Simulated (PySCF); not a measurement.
# One shape, several levels: BH2Br− (SMILES [BH2-]Br)

Wanted: a comparison of 3 runs (U-r2SCAN/STO-6G, UM06-2X/STO-6G, NEVPT2(3,3)/STO-6G) of BH2Br−. 

Program for the calculation: PySCF 2.14.0.

1 further run of the same task is left out (it didn't finish).

**1. Starting point**

The species is BH2Br− (4 atoms), meant as a doublet with charge -1. As SMILES, `[BH2-]Br`. The B1–H4 distance was set to 2.668 Å, away from the relaxed value. At this shape a bond of the SMILES string is far longer than usual.

Bond lengths: B1–Br2 2.076 Å, B1–H3 1.213 Å. Angles: Br2–B1–H3 109.1°.

**2. A single-point energy at U-r2SCAN/STO-6G (run 1)**

The input, start.xyz:

```xyz
4
BBrH2
B     -0.370142     0.169072     1.456834
Br     1.550488     0.601102     2.116624
H     -0.759802    -0.841458     2.002634
H     -0.389260     0.131980    -1.210840
```

The input, run.py:

```python
from pyscf import gto, dft

molecule = gto.M(
    atom='start.xyz',
    basis='sto-6g',
    charge=-1,
    max_memory=1860,
    verbose=4,
    spin=1,
)

ks = dft.UKS(molecule, xc='r2scan')
ks.conv_tol = 1e-10
ks.grids.level = 5
ks.kernel()
if not ks.converged:
    ks = ks.newton().run(ks.mo_coeff, ks.mo_occ)

energy = ks.e_tot
print(f'total energy: {energy:.8f} hartree')
```

The run is started by

```console
$ OMP_NUM_THREADS=1 python run.py
```

The log of the run:

```text
PySCF version 2.14.0

[INPUT] num. atoms = 4
[INPUT] num. electrons = 43
[INPUT] charge = -1
[INPUT] spin (= nelec alpha-beta = 2S) = 1
[INPUT] symmetry False subgroup None
[INPUT] Mole.unit = angstrom
[INPUT] Symbol           X                Y                Z      unit          X                Y                Z       unit  Magmom
[INPUT]  1 B     -0.370142000000   0.169072000000   1.456834000000 AA   -0.699467007199   0.319499775332   2.753017268955 Bohr   0.0
[INPUT]  2 Br     1.550488000000   0.601102000000   2.116624000000 AA    2.929997679425   1.135918152928   3.999839668681 Bohr   0.0
[INPUT]  3 H     -0.759802000000  -0.841458000000   2.002634000000 AA   -1.435817688897  -1.590125165324   3.784429787742 Bohr   0.0
[INPUT]  4 H     -0.389260000000   0.131980000000  -1.210840000000 AA   -0.735594791248   0.249406053920  -2.288155980668 Bohr   0.0

nuclear repulsion = 59.5002088739423
number of shells = 13
number of NR pGTOs = 150
number of NR cGTOs = 25
basis = sto-6g
ecp = {}

[... 94 lines left out ...]
converged SCF energy = -2586.80409464593  <S^2> = 1.0616886  2S+1 = 2.2905795
total energy: -2586.80409465 hartree
```

Run time: 9.3 s. Hardware: 1 thread of Intel Xeon Platinum 8488C (Sapphire Rapids), shared host; peak memory 0.24 GiB.

**3. A single-point energy at UM06-2X/STO-6G (run 2)**

The input, calc.py:

```python
from pyscf import gto, dft

mol = gto.M(
    atom='B -0.370142 0.169072 1.456834; Br 1.550488 0.601102 2.116624; H -0.759802 -0.841458 2.002634; H -0.389260 0.131980 -1.210840',
    spin=1,
    basis='sto-6g',
    verbose=3,
    max_memory=1860,
    charge=-1,
)

ks = dft.UKS(mol, xc='m06-2x')
ks.conv_tol = 1e-10
ks.grids.level = 5
ks.kernel()
if not ks.converged:
    ks = ks.newton().run(ks.mo_coeff, ks.mo_occ)

energy = ks.e_tot
print('E(%s) = %.9f' % ('M06-2X', energy))
```

The run is started by

```console
$ OMP_NUM_THREADS=1 python calc.py
```

The log of the run:

```text
converged SCF energy = -2586.67346446635  <S^2> = 1.098907  2S+1 = 2.3228491
E(M06-2X) = -2586.673464466
```

It took 9.3 s on 1 thread of Intel Xeon Platinum 8488C (Sapphire Rapids), shared host; peak memory 0.24 GiB.

**4. A single-point energy at NEVPT2(3,3)/STO-6G (run 3)**

The input, calc.py:

```python
import numpy
from pyscf import gto, scf, mp, mcscf, mrpt

system = gto.M(
    atom='''
B       -0.370142       0.169072       1.456834
Br       1.550488       0.601102       2.116624
H       -0.759802      -0.841458       2.002634
H       -0.389260       0.131980      -1.210840
''',
    spin=1,
    basis='sto-6g',
    max_memory=1860,
    charge=-1,
    verbose=4,
)

mf = scf.ROHF(system)
mf.conv_tol = 1e-10
mf.kernel()
if not mf.converged:
    mf = mf.newton().run(mf.mo_coeff, mf.mo_occ)

pt = mp.MP2(scf.addons.convert_to_uhf(mf)).run()
noons, natorbs = mcscf.addons.make_natural_orbitals(pt)
print('natural occupations', numpy.round(noons[:40], 4))
cas = mcscf.CASSCF(mf, 3, 3)
cas.fix_spin_(ss=0.75)
cas.natorb = True
cas.kernel(natorbs)
e_pt2 = mrpt.NEVPT(cas).kernel()
etot = cas.e_tot + e_pt2
print('E = %.10f Eh' % etot)
```

The run is started by

```console
$ OMP_NUM_THREADS=1 python calc.py
```

The log of the run:

```text
PySCF version 2.14.0

[INPUT] num. atoms = 4
[INPUT] num. electrons = 43
[INPUT] charge = -1
[INPUT] spin (= nelec alpha-beta = 2S) = 1
[INPUT] symmetry False subgroup None
[INPUT] Mole.unit = angstrom
[INPUT] Symbol           X                Y                Z      unit          X                Y                Z       unit  Magmom
[INPUT]  1 B     -0.370142000000   0.169072000000   1.456834000000 AA   -0.699467007199   0.319499775332   2.753017268955 Bohr   0.0
[INPUT]  2 Br     1.550488000000   0.601102000000   2.116624000000 AA    2.929997679425   1.135918152928   3.999839668681 Bohr   0.0
[INPUT]  3 H     -0.759802000000  -0.841458000000   2.002634000000 AA   -1.435817688897  -1.590125165324   3.784429787742 Bohr   0.0
[INPUT]  4 H     -0.389260000000   0.131980000000  -1.210840000000 AA   -0.735594791248   0.249406053920  -2.288155980668 Bohr   0.0

nuclear repulsion = 59.5002088739423
number of shells = 13
number of NR pGTOs = 150
number of NR cGTOs = 25
basis = sto-6g
ecp = {}

[... 63 lines left out ...]
converged SCF energy = -2585.05749455873
[... 33 lines left out ...]
sorting_mo_energy = False
[... 22 lines left out ...]
1-step CASSCF converged in   4 macro ( 54 JK  13 micro) steps
[... 2 lines left out ...]
Natural orbital (expansion on meta-Lowdin AOs) in CAS space
[... 12 lines left out ...]
CASSCF energy = -2585.10970826383
[... 2 lines left out ...]
******** <class 'pyscf.mrpt.nevpt2.NEVPT'> ********
NEVPT2 (2e+1e, 3o), ncore = 20, nvir = 2
root = 0
Natural occ [1.53163455 1.00538151 0.46298394]
Natural orbital (expansion on meta-Lowdin AOs) in CAS space
               #1        #2        #3
0 B 1s           0.00445   0.00707   0.00475
0 B 2s          -0.33943  -0.48099  -0.28429
0 B 2px         -0.01166   0.45029  -0.12257
[... 21 lines of this table left out ...]
3 H 1s          -0.76255   0.15729   0.62680
<CAS-nat-orb|mo-hf>  21     21      -0.69584711
<CAS-nat-orb|mo-hf>  21     22      -0.60017617
<CAS-nat-orb|mo-hf>  22     21      -0.63772011
<CAS-nat-orb|mo-hf>  22     23      -0.64465374
<CAS-nat-orb|mo-hf>  23     22       0.69330865
<CAS-nat-orb|mo-hf>  23     23       0.67701341
Sr    (-1)',   E = -0.00009224243559
Si    (+1)',   E = -0.00024817623926
Sijrs (0)  ,   E = -0.01500659667583
Sijr  (+1) ,   E = -0.00288114596317
Srsi  (-1) ,   E = -0.00098628632620
Srs   (-2) ,   E = -0.00014375960901
Sij   (+2) ,   E = -0.00025131797577
Sir   (0)' ,   E = -0.00414809390767
Nevpt2 Energy = -0.023757619132502
E = -2585.1334658830 Eh
```

Wall time 1.4 s (1 thread of Intel Xeon Platinum 8488C (Sapphire Rapids), shared host); peak memory 0.12 GiB.

**5. All runs side by side**

```
run               level  integration grid      active selection   energy (Eh)  HOMO energy (eV)  LUMO energy (eV)   ⟨S²⟩  wall time
  1     U-r2SCAN/STO-6G                 5                     –  -2586.804095              5.64              8.28  1.062      9.3 s
  2      UM06-2X/STO-6G                 5                     –  -2586.673464              4.11              9.98  1.099      9.3 s
  3  NEVPT2(3,3)/STO-6G                 –  mp2 natural orbitals  -2585.133466                 –                 –      –      1.4 s
```

**6. What came out**

```
           quantity           value
run 3: total energy  -2585.13347 Eh
```

**Reading.** Totals of different functionals can't be ranked against each other. In runs 1, 2, 3 the HOMO lies above zero, so the outermost electron may be held by the basis alone. In runs 1, 2, 3 the basis is minimal, so the values are rough. Spin contamination of the reference: run 2 ⟨S²⟩ = 1.10, run 1 ⟨S²⟩ = 1.06. All runs together took 20 s, the longest 9.3 s.
